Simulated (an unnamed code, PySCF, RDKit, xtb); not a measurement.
# CH3FSZn: from the formula to a structure, part 2 of 2

Only the formula CH3FSZn is given. Aim: find the structure of lowest free energy at 298.15 K, then its properties.

xtb, the unnamed code and PySCF; isolated molecules. The steps go on from the part before.

## 11. c575a at CCSD(T)/def2-TZVP

The input, input.yaml:

```yaml
crystal:
  periodic: [false, false, false]
  atoms:
    - {symbol: C, position_ang: [-1.093884, -0.300059, 0.739360]}
    - {symbol: F, position_ang: [-0.435174, 0.245838, 1.838108]}
    - {symbol: S, position_ang: [-1.049392, 2.181632, -2.611968]}
    - {symbol: Zn, position_ang: [-1.051597, 0.879164, -0.845119]}
    - {symbol: H, position_ang: [-0.629571, -1.284232, 0.494833]}
    - {symbol: H, position_ang: [-2.152321, -0.509832, 1.022449]}
    - {symbol: H, position_ang: [0.231005, 1.819042, -2.915136]}
basis:
  gaussian: {orbitals: def2-TZVP}
correlation: {method: ccsd_t, frozen_orbitals: {Zn: 5, S: 5, H: 0, C: 1, F: 1}}
```

Run with:

```sh
$ dft run input.yaml --threads 2 --pin off --max-ram 4350MiB --events-out events.jsonl --progress --plain --runs-dir runs
```

What it wrote, shortened:

```text
Warning: RAYON_NUM_THREADS=2 ignored (pool sized by the plan → 2); use --threads N
Functional definition: HF
  name "HF"
[...]
1188 factors; integrals over basis functions are off by at most 9.7e-4 eV
[...]
mean field -62979.78123615 eV, -2314.4642711997 hartree, gradient 1.9e-6 eV, S^2 0.000000; 0 other end points of the search recorded, 0 dependent functions left out
12 core orbitals not correlated: weight in the atoms' cores, before any rotation towards them, 1.000 or more for the frozen orbitals, at most 0.000 for the correlated occupied ones
reference -62979.78123615 eV, -2314.4642711997 hartree; 20, 20 occupied and 133, 133 virtual orbitals, 1188 factors
second order -34.29471321 eV of doubles, -0.00000000 eV of singles
cycle   1  -31.45719401 eV  change     2.8e0 eV  update   1.6e-1
[...]
cycle  12  -32.95182092 eV  change    4.2e-6 eV  update   4.5e-6
perturbative correction -0.96555015 eV, -0.0354833137 hartree
Total energy: -63013.69860723 eV, -2315.7107115966 hartree
```

Wall time 3.2 min (2 threads of AMD EPYC (Zen 3), shared host); peak memory 1.6 GiB.

## 12. Free energies and the winner

Energies in kcal/mol from c003a; G adds the thermal terms to the CCSD(T)/def2-TZVP energy. The columns left of the relaxed level are at the tight-binding geometries.

```tsv
label	SMILES	spin	GFN2-xTB	HF/STO-3G	r2SCAN-D4/def2-SVP	PBE-D3(BJ)/def2-SVP	HF/def2-TZVP	MP2/def2-TZVP	CCSD(T)/def2-TZVP	G	share at equilibrium	T1
c003a	C[S][Zn][F]	singlet	0.0	0.0	0.0	0.0	0.0	0.0	0.0	0.0	100.0 %	0.015
c575a	F[CH2][Zn][SH]	singlet	34.1	54.7	20.9	25.9	32.9	33.8	32.0	29.0	< 0.1 %	0.014
c190a	FC[S][ZnH]	singlet	14.4	83.8	12.7	27.1	34.1	36.7	34.4	32.9	< 0.1 %	0.014
```

Lowest found: c003a, `C[S][Zn][F]`, a singlet of point group Cs. Bond lengths: C1–S3 1.845 Å, F2–Zn4 1.754 Å, S3–Zn4 2.165 Å, C1–H5 1.107 Å, C1–H6 1.107 Å, C1–H7 1.107 Å. Angles: C1–S3–Zn4 100.0°, F2–Zn4–S3 179.5°, S3–C1–H5 112.3°, S3–C1–H6 112.3°, S3–C1–H7 105.9°, H5–C1–H6 109.8°, H5–C1–H7 108.1°, H6–C1–H7 108.1°.

```xyz
7

C    -1.6761   -0.7366   -1.7118
F     1.7256    2.3836   -1.5937
S    -1.7512    0.8802   -2.5981
Zn    0.1715    1.7039   -2.0386
H    -1.6021   -0.6116   -0.6146
H    -0.8486   -1.3764   -2.0735
H    -2.6314   -1.2495   -1.9362
```

## 13. Density, orbitals and dipole (PBE0/def2-TZVPD)

The input, input.yaml:

```yaml
crystal:
  periodic: [false, false, false]
  atoms:
    - {symbol: C, position_ang: [-1.676137, -0.736581, -1.711788]}
    - {symbol: F, position_ang: [1.725595, 2.383618, -1.593746]}
    - {symbol: S, position_ang: [-1.751240, 0.880186, -2.598102]}
    - {symbol: Zn, position_ang: [0.171546, 1.703926, -2.038576]}
    - {symbol: H, position_ang: [-1.602095, -0.611608, -0.614564]}
    - {symbol: H, position_ang: [-0.848627, -1.376418, -2.073494]}
    - {symbol: H, position_ang: [-2.631380, -1.249549, -1.936230]}
basis:
  gaussian:
    orbitals: def2-TZVPD
hamiltonian:
  xc: pbe0
output:
  forces: true
  orbitals: {seedname: orbitals}
```

Run with:

```sh
$ dft run input.yaml --threads 2 --pin off --max-ram 4350MiB --events-out events.jsonl --progress --plain --runs-dir runs
```

What it wrote, shortened:

```text
Warning: RAYON_NUM_THREADS=2 ignored (pool sized by the plan → 2); use --threads N
Functional definition: PBE0
  name "PBE0"
[...]
1376 factors; their error is unknown
[...]
mean field -63047.27141417 eV, -2316.9444894952 hartree, gradient 1.5e-5 eV, S^2 0.000000; 0 other end points of the search recorded, 0 dependent functions left out
[...]
reference -63047.27145937 eV, -2316.9444911562 hartree; 32, 32 occupied and 169, 169 virtual orbitals, 1376 factors
Total energy: -63047.27145937 eV, -2316.9444911562 hartree
Atom 0 at    -1.676137    -0.736581    -1.711788 Å, force    -0.096551    -0.310659     0.113018 eV/Å
Atom 1 at     1.725595     2.383618    -1.593746 Å, force    -0.062127    -0.034722    -0.013801 eV/Å
Atom 2 at    -1.751240     0.880186    -2.598102 Å, force     0.368900    -0.263532     0.328386 eV/Å
Atom 3 at     0.171546     1.703926    -2.038576 Å, force    -0.222149    -0.036619    -0.095326 eV/Å
Atom 4 at    -1.602095    -0.611608    -0.614564 Å, force    -0.036948    -0.011315    -0.589765 eV/Å
Atom 5 at    -0.848627    -1.376418    -2.073494 Å, force    -0.423360     0.380710     0.158337 eV/Å
Atom 6 at    -2.631380    -1.249549    -1.936230 Å, force     0.472234     0.276137     0.099150 eV/Å
Dipole moment:    -0.297453    -0.408547     0.060850 e Å
```

Wall time 17 s (2 threads of AMD EPYC (Zen 3), shared host); peak memory 0.57 GiB.

## 14. Frequencies after a tight-binding relaxation (GFN2-xTB)

The input, start.xyz:

```xyz
7
c003a
C     -1.676137    -0.736581    -1.711788
F      1.725595     2.383618    -1.593746
S     -1.751240     0.880186    -2.598102
Zn     0.171546     1.703926    -2.038576
H     -1.602095    -0.611608    -0.614564
H     -0.848627    -1.376418    -2.073494
H     -2.631380    -1.249549    -1.936230
```

Run with:

```sh
$ xtb start.xyz --gfn 2 --ohess tight
```

What it wrote, shortened:

```text
* xtb version 6.7.1
[...]
          :  # basis functions                  25          :
[...]
          :  # electrons                        22          :
[...]
          :  Hamiltonian                  GFN2-xTB          :
[...]
          :  net charge                          0          :
          :  unpaired electrons                  0          :
[...]
   *** convergence criteria satisfied after 12 iterations ***
[...]
   *** GEOMETRY OPTIMIZATION CONVERGED AFTER 32 ITERATIONS ***
[...]
   *** convergence criteria satisfied after 3 iterations ***
[...]
         ::                     SUMMARY                     ::
         :::::::::::::::::::::::::::::::::::::::::::::::::::::
         :: total energy             -12.233503550596 Eh    ::
         :: gradient norm              0.000073115477 Eh/a0 ::
         :: HOMO-LUMO gap              1.879174475212 eV    ::
         ::.................................................::
         :: SCC energy               -12.297459115663 Eh    ::
         :: -> isotropic ES            0.076909266208 Eh    ::
         :: -> anisotropic ES          0.001111157895 Eh    ::
         :: -> anisotropic XC          0.005467056805 Eh    ::
         :: -> dispersion             -0.003731973517 Eh    ::
         :: repulsion energy           0.063955565068 Eh    ::
         :: add. restraining           0.000000000000 Eh    ::
         :: total charge              -0.000000000000 e     ::
         :::::::::::::::::::::::::::::::::::::::::::::::::::::
[...]
        11        2.0000           -0.3970000             -10.8029 (HOMO)
        12                         -0.3279416              -8.9237 (LUMO)
[...]
     #   Z          covCN         q      C6AA      α(0)
     1   6 C        3.754    -0.056    21.647     6.634
     2   9 F        0.674    -0.375    13.232     4.294
     3  16 S        1.807    -0.152   147.445    20.438
     4  30 Zn       1.522     0.338   121.064    21.493
     5   1 H        0.925     0.081     1.967     2.193
     6   1 H        0.925     0.081     1.968     2.194
     7   1 H        0.925     0.084     1.938     2.177
[...]
          | TOTAL ENERGY              -12.233503550596 Eh   |
          | TOTAL ENTHALPY            -12.187169079740 Eh   |
          | TOTAL FREE ENERGY         -12.226902729191 Eh   |
          | GRADIENT NORM               0.000073127727 Eh/α |
[...]
```

## 15. Electronic excitations (TD-CAM-B3LYP/def2-SVPD)

An in-house driver calls PySCF's response routines at TD-CAM-B3LYP/def2-SVPD; it has no typed input.

What it wrote:

```text
coarse grid: 31656 points
cycle   1  E = -2316.8969144288  dE = -2.509e-01  |g| = 7.946e-01  |ddm| = 3.025e+00
cycle   2  E = -2316.7409145098  dE =  1.560e-01  |g| = 1.321e+00  |ddm| = 1.788e+00
cycle   3  E = -2317.0081719381  dE = -2.673e-01  |g| = 1.082e-01  |ddm| = 9.452e-01
cycle   4  E = -2317.0100901083  dE = -1.918e-03  |g| = 5.275e-02  |ddm| = 1.569e-01
cycle   5  E = -2317.0105223780  dE = -4.323e-04  |g| = 7.775e-03  |ddm| = 4.997e-02
cycle   6  E = -2317.0105451417  dE = -2.276e-05  |g| = 2.735e-03  |ddm| = 1.589e-02
cycle   7  E = -2317.0105486589  dE = -3.517e-06  |g| = 8.204e-04  |ddm| = 7.798e-03
final grid: 63712 points
cycle   8  E = -2317.0105644929  dE = -3.504e-07  |g| = 6.614e-04  |ddm| = 2.467e-03
cycle   9  E = -2317.0105645268  dE = -3.395e-08  |g| = 6.682e-04  |ddm| = 1.732e-03
cycle  10  E = -2317.0105646370  dE = -1.101e-07  |g| = 7.488e-05  |ddm| = 7.281e-04
cycle  11  E = -2317.0105646399  dE = -2.921e-09  |g| = 5.007e-05  |ddm| = 1.697e-04
cycle  12  E = -2317.0105646410  dE = -1.133e-09  |g| = 1.746e-05  |ddm| = 1.363e-04
cycle  13  E = -2317.0105646411  dE = -8.140e-11  |g| = 3.018e-06  |ddm| = 3.014e-05
converged SCF energy = -2317.0105646411

Static polarisability (au): isotropic 56.211, principal 45.592 52.157 70.884

Singlet excitations
state   eV       nm        f      main configurations
  1   4.4711    277.3   0.01510   H->L 0.96
  2   5.1048    242.9   0.00359   H->L+1 0.94
  3   5.8893    210.5   0.00757   H->L+2 0.63, H-1->L 0.34
  4   6.6420    186.7   0.16925   H-1->L+1 0.53, H-1->L 0.28, H->L+2 0.13
  5   6.6961    185.2   0.14337   H-1->L+1 0.41, H-1->L 0.33, H->L+2 0.20
  6   6.9862    177.5   0.00616   H->L+4 0.74
  7   7.1598    173.2   0.02249   H->L+3 0.88
  8   7.4263    167.0   0.00475   H-1->L+2 0.67, H-3->L 0.21

Triplet excitations (Tamm-Dancoff, eV): 4.1290 4.7707 5.3266
```

The roots found:

```tsv
excited state	energy (eV)	strength
1	4.471	0.0151
2	5.105	0.0036
3	5.889	0.0076
4	6.642	0.1693
5	6.696	0.1434
6	6.986	0.0062
7	7.160	0.0225
8	7.426	0.0047
```

## 16. NMR shieldings (GIAO PBE0/pcSseg-1)

An in-house driver calls PySCF's response routines at GIAO PBE0/pcSseg-1; it has no typed input.

What it wrote:

```text
coarse grid: 31656 points
cycle   1  E = -2316.4794499068  dE = -2.432e-01  |g| = 1.204e+00  |ddm| = 2.572e+00
cycle   2  E = -2316.0135882745  dE =  4.659e-01  |g| = 2.415e+00  |ddm| = 1.893e+00
cycle   3  E = -2316.6383620055  dE = -6.248e-01  |g| = 1.330e-01  |ddm| = 1.252e+00
cycle   4  E = -2316.6395561078  dE = -1.194e-03  |g| = 1.383e-01  |ddm| = 2.081e-01
cycle   5  E = -2316.6421570218  dE = -2.601e-03  |g| = 1.689e-02  |ddm| = 6.912e-02
cycle   6  E = -2316.6422354153  dE = -7.839e-05  |g| = 5.177e-03  |ddm| = 2.363e-02
cycle   7  E = -2316.6422390409  dE = -3.626e-06  |g| = 7.885e-04  |ddm| = 3.737e-03
final grid: 63712 points
cycle   8  E = -2316.6422364353  dE = -4.750e-08  |g| = 9.473e-04  |ddm| = 1.710e-03
cycle   9  E = -2316.6422362778  dE =  1.575e-07  |g| = 1.546e-03  |ddm| = 1.839e-03
cycle  10  E = -2316.6422366031  dE = -3.252e-07  |g| = 2.207e-04  |ddm| = 9.273e-04
cycle  11  E = -2316.6422366089  dE = -5.800e-09  |g| = 4.142e-05  |ddm| = 1.449e-04
cycle  12  E = -2316.6422366091  dE = -2.406e-10  |g| = 8.578e-06  |ddm| = 2.778e-05
converged SCF energy = -2316.6422366091

GIAO shielding tensors (ppm)
atom      isotropic    diamagn.    paramagn.     s11        s22        s33       span
  0 C      171.356     249.352     -77.996    160.685    165.207    188.178     27.493
  1 F      389.385     468.361     -78.976    341.308    342.171    484.676    143.368
  2 S      725.987    1054.235    -328.248    625.790    664.116    888.055    262.265
  3 Zn    1734.977    2521.892    -786.915   1327.468   1407.985   2469.477   1142.009
  4 H       28.903      31.606      -2.703     22.686     27.073     36.949     14.264
  5 H       28.903      29.982      -1.079     22.684     27.076     36.949     14.265
  6 H       29.109      27.640       1.469     23.313     26.083     37.932     14.619
```

Isotropic shieldings, averaged over atoms that the bond graph makes equivalent (absolute, not shifts):

```tsv
atoms	shielding (ppm)
C1	171.4
F2	389.4
S3	726.0
Zn4	1735.0
H5, H6, H7	28.97
```

## 17. The cation at the same geometry (PBE0/def2-TZVPD)

input.yaml: that of step 13 with these lines changed.

```diff
@@ -14,5 +14,6 @@
 hamiltonian:
-  xc: pbe0
-output:
-  forces: true
-  orbitals: {seedname: orbitals}
+  xc: {name: PBE0}
+magnetization:
+  spin_polarized: true
+  initial_magnetization: 1
+total_charge: 1
```

Run with:

```sh
$ dft run input.yaml --threads 2 --pin off --max-ram 4350MiB --events-out events.jsonl --progress --plain --runs-dir runs
```

What it wrote:

```text
Warning: RAYON_NUM_THREADS=2 ignored (pool sized by the plan → 2); use --threads N
[... 2 set-up lines as earlier in the session ...]
  parameter a = 0.25
  parameter kappa = 0.804
  parameter beta = 0.06672455060314922
  exchange = (1 - a)*pbe_x(kappa = kappa, mu = beta*pi^2/3) + a*exact_x
  correlation = pbe_c(beta = beta)
1376 factors; their error is unknown
mean field evaluation 1: about -63021.8467 eV, gradient 6.9e1 eV
mean field evaluation 2: about -62824.2550 eV, gradient 2.0e2 eV
mean field evaluation 4: about -63036.4775 eV, gradient 2.3e1 eV
mean field evaluation 8: about -63037.7928 eV, gradient 1.7e-1 eV
mean field evaluation 16: about -63037.9173 eV, gradient 1.7e-3 eV
mean field -63037.91727357 eV, -2316.6007311687 hartree, gradient 3.1e-5 eV, S^2 0.755784; 2 other end points of the search recorded, 0 dependent functions left out
reference -63037.91731497 eV, -2316.6007326900 hartree; 32, 31 occupied and 169, 170 virtual orbitals, 1376 factors
Total energy: -63037.91731497 eV, -2316.6007326900 hartree
```

Run time: 30 s. Hardware: 2 threads of AMD EPYC (Zen 3), shared host; peak memory 0.73 GiB.

Difference from the parent: 9.35 eV.

## 18. The anion at the same geometry (PBE0/def2-TZVPD)

The input, input.yaml:

```yaml
crystal:
  periodic: [false, false, false]
  atoms:
    - symbol: C
      position_ang: [-1.676137, -0.736581, -1.711788]
    - symbol: F
      position_ang: [1.725595, 2.383618, -1.593746]
    - symbol: S
      position_ang: [-1.751240, 0.880186, -2.598102]
    - symbol: Zn
      position_ang: [0.171546, 1.703926, -2.038576]
    - symbol: H
      position_ang: [-1.602095, -0.611608, -0.614564]
    - symbol: H
      position_ang: [-0.848627, -1.376418, -2.073494]
    - symbol: H
      position_ang: [-2.631380, -1.249549, -1.936230]
basis:
  gaussian: {orbitals: def2-TZVPD}
hamiltonian: {xc: pbe0}
scf: {lower_state_search: "off"}
total_charge: -1
magnetization: {spin_polarized: true, initial_magnetization: 1}
```

Run with:

```sh
$ dft run input.yaml --threads 2 --pin off --max-ram 4350MiB --events-out events.jsonl --progress --plain --runs-dir runs
```

What it wrote, shortened:

```text
Warning: RAYON_NUM_THREADS=2 ignored (pool sized by the plan → 2); use --threads N
[... 2 set-up lines as earlier in the session ...]
[...]
1376 factors; their error is unknown
[...]
mean field -63047.16270544 eV, -2316.9404945230 hartree, gradient 1.5e-6 eV, S^2 0.751474; 0 other end points of the search recorded, 0 dependent functions left out
reference -63047.16275359 eV, -2316.9404962926 hartree; 33, 32 occupied and 168, 169 virtual orbitals, 1376 factors
Total energy: -63047.16275359 eV, -2316.9404962926 hartree
Checks for a lower state left out: stability, starts, cluster_reference, orbital_swaps, neighbouring_geometries, increment
```

It took 30 s on 2 threads of AMD EPYC (Zen 3), shared host; peak memory 0.65 GiB.

Parent less the species with the added electron: -0.11 eV. The extra electron isn't bound at this geometry, so the number measures the basis, not the molecule.

## 19. The triplet at the same geometry (PBE0/def2-TZVPD)

input.yaml: that of step 18 with these lines changed.

```diff
@@ -18,6 +18,8 @@
 basis:
-  gaussian: {orbitals: def2-TZVPD}
-hamiltonian: {xc: pbe0}
-scf: {lower_state_search: "off"}
-total_charge: -1
-magnetization: {spin_polarized: true, initial_magnetization: 1}
+  gaussian:
+    orbitals: def2-TZVPD
+magnetization:
+  spin_polarized: true
+  initial_magnetization: 2
+hamiltonian:
+  xc: {name: PBE0}
```

Run with:

```sh
$ dft run input.yaml --threads 2 --pin off --max-ram 4350MiB --events-out events.jsonl --progress --plain --runs-dir runs
```

What it wrote, shortened:

```text
Warning: RAYON_NUM_THREADS=2 ignored (pool sized by the plan → 2); use --threads N
[... 7 set-up lines as earlier in the session ...]
1376 factors; their error is unknown
mean field evaluation 1: about -63032.6841 eV, gradient 5.2e1 eV
mean field evaluation 2: about -63006.6566 eV, gradient 1.1e2 eV
mean field evaluation 4: about -63042.5515 eV, gradient 9.5e0 eV
mean field evaluation 8: about -63042.8996 eV, gradient 3.7e-1 eV
mean field evaluation 16: about -63043.0509 eV, gradient 2.6e-2 eV
mean field evaluation 32: about -63042.3133 eV, gradient 7.8e0 eV
mean field -63043.05085911 eV, -2316.7893869576 hartree, gradient 1.4e-5 eV, S^2 2.006920; 7 other end points of the search recorded, 0 dependent functions left out
reference -63043.05090780 eV, -2316.7893887468 hartree; 33, 31 occupied and 168, 170 virtual orbitals, 1376 factors
Total energy: -63043.05090780 eV, -2316.7893887468 hartree
```

Run time: 60 s. Hardware: 2 threads of AMD EPYC (Zen 3), shared host; peak memory 0.76 GiB.

It lies 4.22 eV above the singlet.

## 20. Summary of results

This closing draws on all 2 parts.

```
                                                      quantity                                                                     value
                                        lowest structure found                                                  C[S][Zn][F], singlet, Cs
                                                 next finalist                        F[CH2][Zn][SH], singlet, 29.0 kcal/mol higher in G
                     share at equilibrium, among the finalists                                                                   100.0 %
                                                        funnel  31 starts, 25 minima at GFN2-xTB, 14 screening runs, 3 relaxed, 3 ranked
harmonic wavenumbers, lowest and highest (PBE-D3(BJ)/def2-SVP)                                                          85 and 3089 cm⁻¹
                           rotational constants, same geometry                                             0.4644, 0.06054, 0.05413 cm⁻¹
                               dipole moment (PBE0/def2-TZVPD)                                                                    2.44 D
                                 HOMO energy (PBE0/def2-TZVPD)                                                                  -7.18 eV
                                 LUMO energy (PBE0/def2-TZVPD)                                                                  -1.41 eV
                               HOMO–LUMO gap (PBE0/def2-TZVPD)                                                                   5.76 eV
                    lowest excitation (TD-CAM-B3LYP/def2-SVPD)                                                       4.47 eV (f = 0.015)
                  strongest of the states computed, same level                                                       6.64 eV (f = 0.169)
           lowest triplet excitation, same level, Tamm-Dancoff                                                                   4.13 eV
                                    vertical ionisation energy                                                                   9.35 eV
                                    vertical electron affinity                        -0.11 eV (unbound: the value depends on the basis)
                                 vertical triplet less singlet                                                                  +4.22 eV
```

In words: The lowest structure found is `C[S][Zn][F]`. Among the finalists first place is clear (29.0 kcal/mol); structures outside the list aren't covered. GFN2-xTB, HF/STO-3G, r2SCAN-D4/def2-SVP, PBE-D3(BJ)/def2-SVP, HF/def2-TZVP and MP2/def2-TZVP already put its bonding pattern lowest among the structures in one piece. Lowest found is not proven lowest: the search is finite, and each finalist counts with one conformer. Patterns outside the rules of the enumeration were met only by chance.
